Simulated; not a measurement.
# CsAcS2 (NaFeO2 type): from the first guess to the electronic structure, part 4 of 4

Aim: bring CsAcS2 (NaFeO2 type) to zero pressure, then compute its bands, density of states and charges. The start comes from a prototype table, not from a measured structure.

DFT PBEsol, scalar-relativistic, plane waves, PAW. Earlier steps stand in the parts before.

### Step 11. The electronic structure

Contents of input.yaml:

```yaml
crystal:
  lattice:
    - [2.2130271866, 1.2776918419, 7.9692949818]
    - [-2.2130271866, 1.2776918419, 7.9692949818]
    - [0.0, -2.5553836838, 7.9692949818]
  atoms:
    - { symbol: Cs, position: [0.5, 0.5, 0.5] }
    - { symbol: Ac, position: [0.0, 0.0, 0.0] }
    - { symbol: S, position: [0.2686315372, 0.2686315372, 0.2686315372] }
    - { symbol: S, position: [0.7313684628, 0.7313684628, 0.7313684628] }
basis:
  ecutwfc: 600
  ecutrho_ratio: 5
kpoints:
  mp_grid: { grid: [6, 6, 6] }
  band_path:
    path:
      - [[0.0, 0.0, 0.0], [0.5, 0.5, 0.5], [0.81619687, 0.18380313, 0.5]]
      - [[0.5, -0.18380313, 0.18380313], [0.5, 0.0, 0.0], [0.0, 0.0, 0.0], [0.34190156, -0.34190156, 0.0]]
      - [[0.65809844, 0.0, 0.34190156], [0.5, 0.0, 0.5], [0.0, 0.0, 0.0]]
    npoints: 14
hamiltonian:
  xc: pbesol
scf:
  occupations: { method: gaussian, width: 0.05 }
  n_extra_bands: 17
output:
  forces: true
  stress: true
  eigenvalues: true
  populations: true
  hubbard: { sites: [{ species: Ac, l: f }] }
  dos: { projected: true, de: 0.02, nscf_kmesh: { grid: [9, 9, 9] } }
  bader: false
```

The program printed:

```text
Warning: RAYON_NUM_THREADS=4 ignored (pool sized by the plan → 4); use --threads N
basis.fft_grid_basis auto: the FFT boxes are laid along the combinations [[1, 0, -1], [0, 1, -1], [0, 0, 1]] of the cell's own vectors, 4.426, 4.426 and 8.369 Å long. The dense box has 40×40×75 points. Along the cell's own vectors, as sized, it would have 75×75×75, 3.52 times as many. Of the 12 symmetry operations that the crystal satisfies within crystal.symmetry.tolerance (time reversal apart; of a slab, those that keep its plane) the dense box along the cell's own vectors carries 12, and the one as laid loses 8 of those. basis.fft_grid_basis: typed keeps the cell's own vectors: state it where this run's energies or levels are differenced outside the engine with another run's, or held beside a run that keeps those vectors.
Ac: projections on atomic orbitals take those of the free atom [Xe 4f14] 5d10 5f0 6s2 6p6 6d1 7s2, of charge +0.00 (hamiltonian.pseudopotentials.projection_atoms); the dataset's partial waves leave at most 8.6e-6 of an orbital's norm unspanned inside its sphere
scf.n_extra_bands = 17 over 21 filled bands (N_el = 42.0): the run solves 38 bands
Engine: dft, x86_64-unknown-linux-gnu
Pseudopotentials: kind: paw
Pseudopotential: Cs, paw, valence charge 9, recommended cutoff 420 eV (normal), Cs.paw
Pseudopotential: Ac, paw, valence charge 21, recommended cutoff 590 eV (normal), Ac.paw
Pseudopotential: S, paw, valence charge 6, recommended cutoff 420 eV (normal), S.paw
Functional definition: PBEsol
  exchange = pbesol_x
  correlation = pbesol_c
Crystal: 4 atoms, lattice volume = 135.202 Å³
Basis set: ecut = 600 eV, 4501 PW (Γ), FFT grids on a1−a3, a2−a3, a3, exchange–correlation on 80×80×150 points (8 copies of the dense FFT grid, shifted against one another)
Bands: 38, of which v1, the nominal top of the filled ones, is band 21 counted from 1 (20 counted from 0)
Symmetry: 12 space group operations
Space group: R-3m (ITA 166), of the structure as read, at distance tolerance 5.1e-5 Å
k-points: 32 of 216
Non-local potential: Cs, projectors of the file, l = 0: 3, l = 1: 2, l = 2: 2, l = 3: 2
Non-local potential: Ac, projectors of the file, l = 0: 3, l = 1: 3, l = 2: 3, l = 3: 3
Non-local potential: S, projectors of the file, l = 0: 2, l = 1: 2, l = 2: 2
PAW form: soft (Blöchl's): semilocal exchange-correlation on the pseudo side does not see the compensation charge
PAW frozen core: Cs, regenerated for the run's functional, and the local potential with it (the file was generated under x = pbe(κ = 0.804, μ = 0.2195149727645171), c = pbe(β = 0.06672455060314922))
PAW frozen core: Ac, regenerated for the run's functional, and the local potential with it (the file was generated under x = pbe(κ = 0.804, μ = 0.2195149727645171), c = pbe(β = 0.06672455060314922))
PAW frozen core: S, regenerated for the run's functional, and the local potential with it (the file was generated under x = pbe(κ = 0.804, μ = 0.2195149727645171), c = pbe(β = 0.06672455060314922))
PAW one-centre angular grid: Cs, 194 points (default); XC on 64 Gauss nodes
PAW one-centre angular grid: Ac, 590 points (default); XC on 64 Gauss nodes
PAW one-centre angular grid: S, 110 points (default); XC on 64 Gauss nodes
Initial density: superposition of atomic densities (chi_scale 0.1, normalization cell, long waves kept (reshape's long-wave potential 0.06 eV rms))
Initial wavefunctions: pseudopotential atomic-orbital guess
Functional: x = pbesol(κ = 0.804, μ = 0.12345679012345678), c = pbesol(β = 0.046)
SCF iter   1: F=—  HF=-23221.822718 eV  |F-HF|=—  |Δ(HF+E_count)|=         —  Δρ=2.31e-2  dr2=1.07e0  ethr=3.10e-3  ⟨swp⟩=9.3  Hψ=7919  notcnv=0  defer=64
preconditioner: auto → Resta (q_TF=auto, 2.245 Å⁻¹)  ε∞=2.8  [insulator: Δε(μ)=2.338 eV  Ē_g=12.491 eV  σ=0.050 eV  W_gap=1.00  n_scr=28 (ndim 8)  ℏωp=16.9 eV  f_vac=0.000  D(μ)=0.00/eV (n_scr^D=0)  ε∞_Penn≈2.8]
SCF iter   2: F=—  HF=-23221.550327 eV  |F-HF|=—  |Δ(HF+E_count)|=   2.72e-1  Δρ=1.12e-2  dr2=2.43e-1  ethr=2.56e-3  ⟨swp⟩=3.0  Hψ=1799  notcnv=0  defer=373
SCF iter   3: F=—  HF=-23221.514364 eV  |F-HF|=—  |Δ(HF+E_count)|=   3.60e-2  Δρ=3.55e-3  dr2=2.17e-2  ethr=5.79e-4  ⟨swp⟩=2.7  Hψ=1617  notcnv=0  defer=373
SCF iter   4: F=—  HF=-23221.521155 eV  |F-HF|=—  |Δ(HF+E_count)|=   6.79e-3  Δρ=8.76e-4  dr2=1.49e-3  ethr=5.17e-5  ⟨swp⟩=3.1  Hψ=2154  notcnv=0  defer=369
SCF iter   5: F=—  HF=-23221.522874 eV  |F-HF|=—  |Δ(HF+E_count)|=   1.72e-3  Δρ=1.76e-4  dr2=5.51e-5  ethr=3.56e-6  ⟨swp⟩=2.0  Hψ=1255  notcnv=0  defer=369
SCF iter   6: F=—  HF=-23221.523106 eV  |F-HF|=—  |Δ(HF+E_count)|=   2.33e-4  Δρ=4.13e-5  dr2=2.95e-6  ethr=1.31e-7  ⟨swp⟩=2.4  Hψ=1395  notcnv=0  defer=369
SCF iter   7: F=—  HF=-23221.523113 eV  |F-HF|=—  |Δ(HF+E_count)|=   6.95e-6  Δρ=9.48e-6  dr2=2.93e-7  ethr=7.02e-9  ⟨swp⟩=2.0  Hψ=1302  notcnv=0  defer=369
SCF iter   8: F=-23221.523114 eV  HF=-23221.523114 eV  |F-HF|=3.83e-9  |Δ(HF+E_count)|=   3.17e-7  Δρ=3.52e-6  dr2=3.34e-8  ethr=2.38e-10  ⟨swp⟩=13.8  Hψ=8736  notcnv=0
SCF 1 converged in 8 iterations: F = -23221.523114 eV  dr2 = 3.34e-8
NSCF: frozen V_eff on 101 k-points
NSCF: frozen V_eff on 85 k-points
SCF converged after 8 iterations
Free energy (F): -23221.523114 eV
Harris-Foulkes:  -23221.523114 eV  (|F-HF|=3.83e-9)
Internal energy: -23221.523114 eV  (E = F + TS)
E sigma→0 (E₀):  -23221.523114 eV
Fermi energy:    7.503387 eV
--- Per-component energies (eV) ---
  E_band       = -738.220020
  E_kinetic    = 755.519158
  E_local      = -4877.534221  (includes V_loc(G=0)·N_el)
  E_nonlocal   = 722.501183
  E_hartree    = 1828.980663
  E_xc         = -981.005876
  E_vxc        = -527.648049  (∫ρ·V_xc dr)
  E_paw        = -17630.931073  (= ΣΔE_a)
  E_vpaw       = -469.024224  (= ΣTr[D̂ρ^β])
  E_aug_tail   = 0.000664  (compensation charges beyond the density's cutoff)
  E_ewald      = -3039.559480
  E_core_change = 0.505868  (= ΣΔE_core)
  E_smearing   = -0.000000  (= −TS)
  E_closure    = -0.000000  (closes the sum)
  Σ components = -23221.523114   (vs F -23221.523114, Δ=0.00e0)
--- Forces (eV/Å), atoms counted from 1 ---
  atom   1  Cs     0.00000000     0.00000000     0.00000000
  atom   2  Ac    -0.00000000     0.00000000     0.00000000
  atom   3  S      0.00000000    -0.00000000     0.00831297
  atom   4  S      0.00000000     0.00000000    -0.00831297
  max |Σ_I F_I| component: 1.97e-31 eV/Å
--- Stress (GPa, compression-positive) ---
       -0.011426       0.000000       0.000000
        0.000000      -0.011426      -0.000000
        0.000000      -0.000000      -0.020398
  P = ⅓ Tr σ = -0.0144 GPa (-0.144 kbar)
--- Band table (eV; the first three rows and the last of 32) ---
  k-point 0: bands = ["-65.9904", "-65.9804", "-65.9804", "-65.9607", "-65.9607", "-26.9064", "-14.0999", "-7.2244", "-6.5207", "-6.5207", "-4.2377", "-3.3276", "-0.6886", "-0.6558", "-0.6558", "4.2347", "4.9200", "4.9200", "6.1353", "6.2285", "6.2285", "9.6496", "10.2458", "10.3293", "10.3293", "11.5868", "12.0204", "12.0204", "12.2640", "13.0491", "13.0760", "13.0760", "13.3562", "13.3562", "14.2420", "14.3491", "14.3491", "14.8297"]
  k-point 1: bands = ["-65.9904", "-65.9804", "-65.9804", "-65.9607", "-65.9606", "-26.9015", "-14.0826", "-7.1402", "-6.8149", "-6.5556", "-3.9315", "-3.4550", "-0.8328", "-0.7361", "-0.7022", "4.4975", "5.0366", "5.0468", "5.6532", "6.1140", "6.1184", "9.8860", "10.3441", "10.7486", "10.7803", "11.3294", "11.7305", "12.1755", "12.8576", "12.9112", "13.0946", "13.4888", "13.7548", "13.9734", "14.1707", "14.3562", "14.4141", "14.5831"]
  k-point 2: bands = ["-65.9904", "-65.9804", "-65.9804", "-65.9607", "-65.9606", "-26.8916", "-14.0477", "-7.2885", "-6.9111", "-6.6239", "-3.9247", "-3.2927", "-1.1327", "-0.8043", "-0.7922", "4.5169", "5.0252", "5.2271", "5.6067", "6.0002", "6.1133", "9.5304", "10.4369", "11.1145", "11.5812", "11.7703", "12.0912", "12.6169", "13.2252", "13.6335", "13.6545", "13.7038", "13.7838", "14.0937", "14.2274", "14.3743", "14.6112", "14.7126"]
  k-point 31: bands = ["-65.9904", "-65.9804", "-65.9804", "-65.9607", "-65.9607", "-26.9064", "-14.1002", "-7.2096", "-6.5207", "-6.5207", "-4.3625", "-3.1738", "-0.7543", "-0.6562", "-0.6562", "4.6251", "4.9768", "4.9768", "5.5047", "6.1186", "6.1186", "10.1273", "10.3578", "10.4979", "10.4979", "11.5432", "12.1419", "12.1419", "12.1660", "13.1088", "13.1679", "13.1679", "13.2068", "13.2068", "14.2206", "14.2206", "14.2420", "14.5745"]
--- Löwdin populations: 4 sites ---
  site symbol       q [e]
     0     Cs      8.1944
     1     Ac     20.7890
     2      S      6.4460
     3      S      6.4460
  spilling = 0.002966 (of n_electrons = 42.000000)
--- Occupation matrices: 1 shell (Löwdin-built; ε = 2.00e-2, provisional) ---
  Ac1 f_5F: site group D3d (-3m)
  Ac1 f_5F -      Tr n = 0.2698  λ = 0.006 0.030 0.030 0.037 0.054 0.054 0.059  [z3 0.64 (A2u 0.99) A2u(1.00) | 6× xz2 0.17 (T2u 0.50) Eu(0.67)]
  Tr n, λ and their labels are of the run-group-symmetrised matrices; stabiliser: 24 of 24 elements of G0×{1,Θ} (closed), max defect 1.7e-16 at τ = 4.2e-3
```

Run time: 20 s. Hardware: 4 threads of an x86-64 CPU, shared host; peak memory 1.1 GiB.

This gives: volume 33.801 Å³/atom, pressure -0.01 GPa, gap on the mesh 2.55 eV.

From the band file, the three levels under and over the Fermi level at the path's corners (eV, zero at the valence-band top):

| point | filled | empty |
| --- | --- | --- |
| Γ | -0.09 0.00 0.00 | 3.42 4.02 4.10 |
| T | -0.72 -0.11 -0.11 | 3.90 4.13 4.27 |
| H2 | -0.65 -0.61 -0.16 | 3.78 4.40 4.76 |
| H0 | -0.65 -0.61 -0.16 | 3.78 4.40 4.76 |
| L | -0.64 -0.50 -0.22 | 3.23 3.89 5.51 |
| S0 | -0.65 -0.61 -0.14 | 3.81 4.52 4.63 |
| S2 | -0.65 -0.61 -0.14 | 3.81 4.52 4.63 |
| F | -0.32 -0.06 -0.05 | 2.55 5.16 5.44 |

Highest filled and lowest empty level along the path:

| distance (1/Å) | highest filled (eV) | lowest empty (eV) |
| --- | --- | --- |
| 0.00 | 0.00 | 3.42 |
| 0.11 | -0.02 | 3.55 |
| 0.23 | -0.07 | 3.80 |
| 0.34 | -0.10 | 3.90 |
| 0.52 | -0.12 | 3.71 |
| 0.78 | -0.01 | 3.47 |
| 1.04 | -0.19 | 3.52 |
| 1.29 | -0.16 | 3.78 |
| 1.40 | -0.09 | 3.90 |
| 1.55 | -0.16 | 3.66 |
| 1.70 | -0.29 | 3.33 |
| 1.87 | -0.22 | 3.23 |
| 2.11 | -0.10 | 3.32 |
| 2.35 | -0.11 | 3.62 |
| 2.58 | -0.01 | 3.47 |
| 2.85 | -0.09 | 3.88 |
| 3.13 | -0.08 | 3.86 |
| 3.41 | -0.04 | 3.89 |
| 3.61 | -0.14 | 3.81 |
| 3.74 | -0.20 | 3.37 |
| 3.87 | -0.16 | 2.89 |
| 4.00 | -0.07 | 2.59 |
| 4.19 | -0.08 | 2.64 |
| 4.43 | -0.23 | 3.23 |
| 4.68 | -0.14 | 3.73 |
| 4.92 | 0.00 | 3.42 |

Counts of states by energy window, in eV from the valence-band top:

| from | to | total | S 3p | Ac 6d | Ac 5f | Cs 5p |
| --- | --- | --- | --- | --- | --- | --- |
| -7 | -6 | 0.61 | 0.01 | 0.00 | 0.00 | 0.59 |
| -6 | -5 | 0.00 | 0.00 | 0.00 | 0.00 | 0.00 |
| -5 | -4 | 0.00 | 0.00 | 0.00 | 0.00 | 0.00 |
| -4 | -3 | 0.00 | 0.00 | 0.00 | 0.00 | 0.00 |
| -3 | -2 | 0.12 | 0.08 | 0.02 | 0.00 | 0.00 |
| -2 | -1 | 5.00 | 3.53 | 0.89 | 0.10 | 0.05 |
| -1 | 0 | 6.88 | 5.66 | 0.48 | 0.29 | 0.09 |
| 0 | 1 | 0.00 | 0.00 | 0.00 | 0.00 | 0.00 |
| 1 | 2 | 0.00 | 0.00 | 0.00 | 0.00 | 0.00 |
| 2 | 3 | 0.29 | 0.02 | 0.18 | 0.01 | 0.00 |
| 3 | 4 | 1.91 | 0.14 | 1.12 | 0.15 | 0.00 |
| 4 | 5 | 3.43 | 0.23 | 1.44 | 0.45 | 0.01 |
| 5 | 6 | 4.70 | 0.26 | 1.25 | 1.06 | 0.02 |

Below -7 eV the file holds 5.4 more states, down to its end at -9 eV.

The projection uses the shells of the potentials' files: it has no valence p orbitals on Ac, so such weight is missing from the shares.

### Step 12. Summary of results

What follows sums up all 4 parts. Changes of volume or cell count from the first structure of part 1.

```
         quantity                                                                        value
      space group                                                               R-3m (No. 166)
conventional cell  a = 4.426 Å, b = 4.426 Å, c = 23.908 Å, α = 90.00°, β = 90.00°, γ = 120.00°
           volume                                                               33.801 Å³/atom
         pressure                                                                    -0.01 GPa
              gap                                                2.55 eV on the path, indirect
```

What this shows: From the first run shown, the volume went from 37.85 to 33.80 Å³/atom (-10.7 %) in 8 runs, where the pressure is zero within 0.01 GPa. It has an indirect gap of 2.55 eV on the path (valence top at Γ, conduction bottom at F); the top 0.3 eV of the valence band is led by S 3p (88 % of the projected weight), the lowest 0.5 eV of the conduction band by Ac 6d (76 % of the projected weight). It is the Kohn-Sham gap of a semilocal functional; such gaps usually fall short of measured ones. Spin–orbit coupling is left out, though the cell holds Ac; in elements this heavy it can shift levels and gaps by tenths of an eV.
